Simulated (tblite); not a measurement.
# C2H7BN2 (SMILES B1NCCN1): a chain of runs, part 2 of 2

tblite 0.8.0.

## Step 4: A short trajectory at GFN1-xTB (coupling 0.01 1/fs, Langevin dynamics, md temperature 100 K, start temperature 200 K) (run 3)

input.xyz reads:

```xyz
12

B      0.193156     1.305053     0.577277
N      1.041806     0.659071    -0.348959
C      0.544060    -0.657049    -0.724931
C     -0.762109    -0.816472     0.073227
N     -0.881362     0.423218     0.828611
H      0.351223     2.371750     1.048560
H      1.901176     0.965302    -0.766173
H      0.363467    -0.709470    -1.807287
H      1.272381    -1.437053    -0.464087
H     -0.716455    -1.680467     0.750189
H     -1.626263    -0.950182    -0.591810
H     -1.681080     0.526299     1.425384
```

run.py reads:

```python
# GFN1-xTB molecular dynamics with ASE
import json
import numpy as np
from ase.io import read
from tblite.ase import TBLite
from ase.units import kcal, mol as mol_
from ase.units import Debye
from ase import units
from ase.md.velocitydistribution import MaxwellBoltzmannDistribution, Stationary, ZeroRotation
from ase.md.langevin import Langevin

molecule = read("input.xyz")
start = molecule.get_positions()

molecule.calc = TBLite(method="GFN1-xTB", charge=0, verbosity=0)
MaxwellBoltzmannDistribution(molecule, temperature_K=200, rng=np.random.default_rng(192))
Stationary(molecule)
ZeroRotation(molecule)
dyn = Langevin(molecule, timestep=0.25 * units.fs, temperature_K=100, friction=0.01 / units.fs, fixcm=False, rng=np.random.default_rng(192), trajectory="md.traj", logfile="-", loginterval=20)
dyn.run(400)
print(f"E: {molecule.get_potential_energy() / (kcal / mol_):.6f} kcal/mol")
print(f"Dipole: {np.linalg.norm(molecule.get_dipole_moment()) / Debye:.4f} D")
print("Charges:", np.round(molecule.get_charges(), 4))
print("Final positions (angstrom):")
for a in molecule:
    print(f"{a.symbol:<2} {a.x:12.6f} {a.y:12.6f} {a.z:12.6f}")
json.dump(dict(energy=molecule.get_potential_energy(), forces=molecule.get_forces().tolist(), dipole=molecule.get_dipole_moment().tolist(), charges=molecule.get_charges().tolist(),
               symbols=molecule.get_chemical_symbols(), start=start.tolist(), final=molecule.positions.tolist()), open("results.json", "w"))
```

Started as:

```bash
python run.py
```

The log of the run:

```text
Time[ps]      Etot[eV]     Epot[eV]     Ekin[eV]    T[K]
0.0000        -430.9334    -431.2770       0.3435   221.5
0.0050        -430.9161    -431.1225       0.2064   133.0
0.0100        -430.9255    -431.1136       0.1881   121.3
0.0150        -430.9259    -431.1652       0.2393   154.3
0.0200        -430.9256    -431.0460       0.1204    77.6
0.0250        -430.9052    -431.0709       0.1656   106.8
0.0300        -430.9160    -431.1055       0.1895   122.2
0.0350        -430.9378    -431.0750       0.1372    88.4
0.0400        -430.9200    -431.1229       0.2029   130.8
0.0450        -430.9300    -431.1150       0.1850   119.3
0.0500        -430.9129    -431.1243       0.2114   136.3
0.0550        -430.8526    -431.1088       0.2561   165.1
0.0600        -430.8621    -431.0268       0.1647   106.2
0.0650        -430.8604    -431.0993       0.2390   154.1
0.0700        -430.8727    -431.0756       0.2029   130.8
0.0750        -430.8945    -431.0357       0.1412    91.0
0.0800        -430.9119    -431.1215       0.2096   135.1
0.0850        -430.9374    -431.0894       0.1520    98.0
0.0900        -430.9222    -431.0964       0.1743   112.3
0.0950        -430.9390    -431.1829       0.2440   157.3
0.1000        -430.9259    -431.1128       0.1870   120.5
E: -9941.697684 kcal/mol
Dipole: 1.7727 D
Charges: [ 0.3212 -0.4302  0.0761  0.0883 -0.4214 -0.1021  0.2046  0.0142  0.0178
  0.0138  0.0142  0.2037]
Final positions (angstrom):
B      0.167801     1.152654     0.707477
N      1.014649     0.618269    -0.282208
C      0.615115    -0.773553    -0.676300
C     -0.779242    -0.901053    -0.020015
N     -0.855850     0.216878     0.906129
H      0.374583     2.231118     1.180510
H      1.850647     0.897635    -0.725372
H      0.546039    -0.858029    -1.765601
H      1.355522    -1.477209    -0.286921
H     -0.861597    -1.865325     0.446231
H     -1.603077    -0.774569    -0.746241
H     -1.672264     0.173722     1.467490
```

It took 1.5 s on 1 thread of Intel Xeon 6975P-C (Granite Rapids), shared host.

The path in brief:

```
step  potential energy change (eV)  largest force (eV/Å)  temperature (K)
   0                        0.0000                0.0046              222
  20                        0.1545                1.1396              133
  40                        0.1633                1.6156              121
  60                        0.1118                1.6368              154
  80                        0.2310                1.7140               78
 100                        0.2061                1.5058              107
 120                        0.1715                1.9283              122
 140                        0.2020                1.9074               88
 160                        0.1540                1.6495              131
 180                        0.1619                2.4546              119
 200                        0.1526                2.3345              136
 220                        0.1682                2.0507              165
 240                        0.2502                2.6529              106
 260                        0.1776                1.9907              154
 280                        0.2014                1.6117              131
 300                        0.2413                2.3432               91
 320                        0.1554                1.5314              135
 340                        0.1876                1.5407               98
 360                        0.1805                2.0727              112
 380                        0.0940                1.0556              157
 400                        0.1641                1.8280              120
```

## Step 5: The charge distribution at GFN1-xTB (run 4)

molecule.xyz reads:

```xyz
12
start geometry
B      0.193156     1.305053     0.577277
N      1.041806     0.659071    -0.348959
C      0.544060    -0.657049    -0.724931
C     -0.762109    -0.816472     0.073227
N     -0.881362     0.423218     0.828611
H      0.351223     2.371750     1.048560
H      1.901176     0.965302    -0.766173
H      0.363467    -0.709470    -1.807287
H      1.272381    -1.437053    -0.464087
H     -0.716455    -1.680467     0.750189
H     -1.626263    -0.950182    -0.591810
H     -1.681080     0.526299     1.425384
```

job.py reads:

```python
import json
import numpy as np
from tblite.interface import Calculator
from tblite.interface import symbols_to_numbers

symbols = list(map(str, np.loadtxt("molecule.xyz", skiprows=2, usecols=0, dtype=str, ndmin=1)))
numbers = np.array(symbols_to_numbers(symbols))
positions = np.loadtxt("molecule.xyz", skiprows=2, usecols=(1, 2, 3), ndmin=2) / 0.52917721

def run(charge, uhf):
    calculator = Calculator("GFN1-xTB", numbers, positions, charge=charge, uhf=uhf)
    calculator.set("verbosity", 0)
    calculator.add("spin-polarization", 1.0)
    return calculator.singlepoint()

states = [[0, 0], [0, 2], [0, 4]]  # charge, unpaired electrons
runs = [run(q, n) for q, n in states]
e = np.array([x.get('energy') for x in runs])
for (q, n), x in zip(states, e):
    print(f"charge {q:+d}, {n} unpaired: E = {x:.8f} Eh, relative {(x - e[0]) * 2625.4996:.4f} kJ/mol")
out = {k: np.asarray(runs[0].get(k)).tolist() for k in ("energy", "gradient", "charges", "dipole", "orbital-energies", "orbital-occupations")}
out.update(symbols=symbols, positions=(positions * 0.529177210903).tolist(), state_energies=e.tolist(), state_charges=[x.get("charges").tolist() for x in runs])
json.dump(out, open("results.json", "w"))
```

Started as:

```bash
python job.py
```

The log of the run:

```text
charge +0, 0 unpaired: E = -15.84913601 Eh, relative 0.0000 kJ/mol
charge +0, 2 unpaired: E = -15.62402640 Eh, relative 591.0252 kJ/mol
charge +0, 4 unpaired: E = -15.32349149 Eh, relative 1380.0795 kJ/mol
```

It took 0.12 s on 1 thread of Intel Xeon 6975P-C (Granite Rapids), shared host.

Atomic charges (e):

```
atom  Mulliken
  B1    +0.315
  N2    -0.424
  C3    +0.091
  C4    +0.091
  N5    -0.424
  H6    -0.101
  H7    +0.202
  H8    +0.012
  H9    +0.012
 H10    +0.012
 H11    +0.012
 H12    +0.202
```

## Step 6: Results

What follows sums up all 2 parts.

| quantity | value |
| --- | --- |
| run 1, GFN1-xTB: total energy at the end | -15.84914 Eh |
| run 1, GFN1-xTB: dipole moment | 1.51 D |
| run 2, GFN1-xTB: largest force on an atom | 0.005 eV/Å |
| run 2, GFN1-xTB: lowest harmonic wavenumber | 108 cm⁻¹ |
| run 2, GFN1-xTB: highest harmonic wavenumber | 3574 cm⁻¹ |
| run 2, GFN1-xTB: zero-point energy | 262.2 kJ/mol |
| run 2, GFN1-xTB: ideal-gas entropy at 373.15 K and 100000 Pa (symmetry number 2 as used) | 76.2 cal/(mol K) |
| run 3, GFN1-xTB: potential energy of the last frame | -15.84310 Eh |
| run 4, GFN1-xTB: HOMO energy | -10.03 eV |
| run 4, GFN1-xTB: LUMO energy | -4.25 eV |
| run 4, GFN1-xTB: HOMO–LUMO gap | 5.78 eV |

The optimisation (run 1, GFN1-xTB) took 66 steps and changed the energy by -0.954 eV. Mulliken charges (run 1, GFN1-xTB) run from -0.42 on N5 to +0.32 on B1. All 30 modes (run 2, GFN1-xTB) are real, so the shape is a minimum at this level. The run spans only 100 fs, so it is not equilibrated: the temperature averages 128 K over its second half, against 222 K at the start, as kinetic energy flows into the vibrations of a start near a minimum.
